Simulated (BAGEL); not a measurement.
# GaHF (SMILES [F][GaH]): CASCI(6 orbitals)/def2-SVP (density fitting with svp-jkfit)

What is the vertical doublet–quartet gap of GaHF at CASCI(6 orbitals)/def2-SVP (density fitting with svp-jkfit)? 

The results are computed with BAGEL 1.2.2.

6 further runs of the same task are left out: 3 that didn't finish, 3 set aside as unsound or not needed.

**1. The structure to begin with**

The species is GaHF (3 atoms), meant as a doublet with charge 0. SMILES: `[F][GaH]`. Geometry: relaxed at PBE0-D4/def2-TZVP.

Bond lengths: F1–Ga2 1.767 Å, Ga2–H3 1.610 Å. Angles: F1–Ga2–H3 114.1°.

**2. A single-point energy at CASCI(6 orbitals)/def2-SVP (density fitting with svp-jkfit)**

The input, casci.json:

```json
{ "bagel" : [

{
  "title" : "molecule",
  "basis" : "svp",
  "df_basis" : "svp-jkfit",
  "angstrom" : "false",
  "geometry" : [
    { "atom" : "F", "xyz" : [    -2.36593711,     0.85302237,    -1.21849541 ] },
    { "atom" : "Ga", "xyz" : [     0.55255592,     0.88779333,     0.40459036 ] },
    { "atom" : "H", "xyz" : [     1.79259420,    -1.86308099,     0.78877168 ] }
  ]
},

{ "title" : "hf", "charge" : 1 },

{ "title" : "fci", "nstate" : 1, "ncore" : 17, "nspin" : 1, "norb" : 6 }

]}
```

Run with:

```bash
$ BAGEL_NUM_THREADS=1 BAGEL casci.json > casci.out
```

What it wrote:

```text
* using 1 threads per process

  ===============================================================
  ===============================================================

  *** Geometry ***

  { "atom" : "F", "xyz" : [     -2.365937,      0.853022,     -1.218495 ] },
  { "atom" : "Ga", "xyz" : [      0.552556,      0.887793,      0.404590 ] },
  { "atom" : "H", "xyz" : [      1.792594,     -1.863081,      0.788772 ] },

  Number of auxiliary basis functions:      361

  Since a DF basis is specified, we compute 2- and 3-index integrals:
    o Being stored without compression. Storage requirement is 0.008 GB

  Number of basis functions:       51
  Number of electrons      :       41

    * METHOD: MOLECULE                             0.08

  *** RHF ***

  === Nuclear Repulsion ===
    95.4131371901

      * DIIS with orbital gradients will be used.

  === RHF iteration (svp) ===
      0      -2022.45030488          0.02714712           0.02
      1      -2022.51546821          0.02435544           0.02
      2      -2022.62132749          0.00158163           0.02
      3      -2022.62241259          0.00039828           0.02
      4      -2022.62248519          0.00016925           0.02
      5      -2022.62249542          0.00006633           0.02
      6      -2022.62249837          0.00001738           0.02
      7      -2022.62249860          0.00000369           0.02
      8      -2022.62249861          0.00000118           0.02
      9      -2022.62249861          0.00000028           0.02
     10      -2022.62249861          0.00000008           0.02
     11      -2022.62249861          0.00000003           0.02
     12      -2022.62249861          0.00000001           0.02
     13      -2022.62249861          0.00000001           0.02
    * SCF iteration converged.

    * Permanent dipole moment:
           (   -1.807121,    -0.548049,    -1.063160) a.u.

    * METHOD: HF                                   0.39

  ---------------------------
        FCI calculation
  ---------------------------

  Performs exactly the same way as Knowles & Handy 1984 CPL

  o alpha-beta strings
      length:            35
  o size of the space
      determinant space:  300
      spin-adapted space: 210

  o single displacement lists (alpha)
      length:           180
  o single displacement lists (beta)
      length:           240
 Constructing space of all determinants that can formed by removing 1 electron from 4 alpha and 3 beta electrons.

 Space is made up of 4 determinants.
  o forming links

     guess   0:   closed 111...               open ...1..

  === FCI iteration ===

      0  0     -2022.92752014     3.83e-03      0.00
      1  0     -2022.93289851     1.19e-03      0.00
      2  0     -2022.93323757     3.49e-04      0.00
      3  0     -2022.93326853     1.06e-04      0.00
      4  0     -2022.93327058     1.97e-05      0.00
      5  0     -2022.93327067     4.22e-06      0.00
      6  0     -2022.93327068     1.04e-06      0.00
      7  0     -2022.93327068     2.06e-07      0.00
      8  0     -2022.93327068     3.58e-08      0.00
      9  0     -2022.93327068     7.36e-09      0.00
     10  0     -2022.93327068     1.25e-09      0.00
     11  0     -2022.93327068     2.73e-10      0.00
     12  0 *   -2022.93327068     4.60e-11      0.00

     * ci vector, state   0, <S^2> = 0.7500
       222a..    -0.9951045700
       22a2..    -0.0516186077

    * METHOD: FCI                                  0.02

  ===============================================================
```

It took 0.67 s on 1 thread of Arm Neoverse V2, shared host; peak memory 0.081 GiB.

**3. The quartet at the same level**

The input, input.json:

```json
{ "bagel": [

{
  "title": "molecule",
  "basis": "svp",
  "df_basis": "svp-jkfit",
  "geometry": [
    { "atom": "F", "xyz": [    -2.36593711,     0.85302237,    -1.21849541 ] },
    { "atom": "Ga", "xyz": [     0.55255592,     0.88779333,     0.40459036 ] },
    { "atom": "H", "xyz": [     1.79259420,    -1.86308099,     0.78877168 ] }
  ]
},

{
  "title": "hf",
  "charge": 1
},

{
  "title": "fci",
  "nstate": 1,
  "ncore": 17,
  "nspin": 3,
  "norb": 6
}

]}
```

Run with:

```bash
$ BAGEL_NUM_THREADS=1 BAGEL input.json > input.out
```

What it wrote:

```text
* using 1 threads per process

  ===============================================================
  ===============================================================

  *** Geometry ***

  { "atom" : "F", "xyz" : [     -2.365937,      0.853022,     -1.218495 ] },
  { "atom" : "Ga", "xyz" : [      0.552556,      0.887793,      0.404590 ] },
  { "atom" : "H", "xyz" : [      1.792594,     -1.863081,      0.788772 ] },

  Number of auxiliary basis functions:      361

  Since a DF basis is specified, we compute 2- and 3-index integrals:
    o Being stored without compression. Storage requirement is 0.008 GB

  Number of basis functions:       51
  Number of electrons      :       41

    * METHOD: MOLECULE                             0.08

  *** RHF ***

  === Nuclear Repulsion ===
    95.4131371901

      * DIIS with orbital gradients will be used.

  === RHF iteration (svp) ===
      0      -2022.45030488          0.02714712           0.02
      1      -2022.51546821          0.02435544           0.02
      2      -2022.62132749          0.00158163           0.02
      3      -2022.62241259          0.00039828           0.02
      4      -2022.62248519          0.00016925           0.02
      5      -2022.62249542          0.00006633           0.02
      6      -2022.62249837          0.00001738           0.02
      7      -2022.62249860          0.00000369           0.02
      8      -2022.62249861          0.00000118           0.02
      9      -2022.62249861          0.00000028           0.02
     10      -2022.62249861          0.00000008           0.02
     11      -2022.62249861          0.00000003           0.02
     12      -2022.62249861          0.00000001           0.02
     13      -2022.62249861          0.00000001           0.02
    * SCF iteration converged.

    * Permanent dipole moment:
           (   -1.807121,    -0.548049,    -1.063160) a.u.

    * METHOD: HF                                   0.37

  ---------------------------
        FCI calculation
  ---------------------------

  Performs exactly the same way as Knowles & Handy 1984 CPL

  o alpha-beta strings
      length:            21
  o size of the space
      determinant space:  90
      spin-adapted space: 84

  o single displacement lists (alpha)
      length:            60
  o single displacement lists (beta)
      length:           150
 Constructing space of all determinants that can formed by removing 1 electron from 5 alpha and 2 beta electrons.

 Space is made up of 4 determinants.
  o forming links

     guess   0:   closed 11....               open ..111.

  === FCI iteration ===

      0  0     -2022.68616865     6.49e-03      0.00
      1  0     -2022.69155890     1.83e-03      0.00
      2  0     -2022.69185130     5.57e-04      0.00
      3  0     -2022.69188042     1.83e-04      0.00
      4  0     -2022.69188399     6.93e-05      0.00
      5  0     -2022.69188436     1.71e-05      0.00
      6  0     -2022.69188438     2.93e-06      0.00
      7  0     -2022.69188438     3.98e-07      0.00
      8  0     -2022.69188438     7.68e-08      0.00
      9  0     -2022.69188438     1.75e-08      0.00
     10  0     -2022.69188438     3.55e-09      0.00
     11  0     -2022.69188438     5.41e-10      0.00
     12  0     -2022.69188438     1.09e-10      0.00
     13  0 *   -2022.69188438     1.73e-11      0.00

     * ci vector, state   0, <S^2> = 3.7500
       22aaa.    -0.9949417404
       2aa2a.     0.0703219731

    * METHOD: FCI                                  0.02

  ===============================================================
```

It took 0.63 s on 1 thread of Arm Neoverse V2, shared host; peak memory 0.081 GiB.

**4. Summary of results**

At CASCI(6 orbitals)/def2-SVP (density fitting with svp-jkfit), 17 inactive orbitals:

| quantity | value |
| --- | --- |
| doublet: total energy | -2022.93327 Eh |
| quartet: total energy | -2022.69188 Eh |
| vertical energy of the quartet above the doublet | 6.568 eV |

**Reading.** At this shape the quartet lies 6.57 eV (634 kJ/mol) above the doublet.
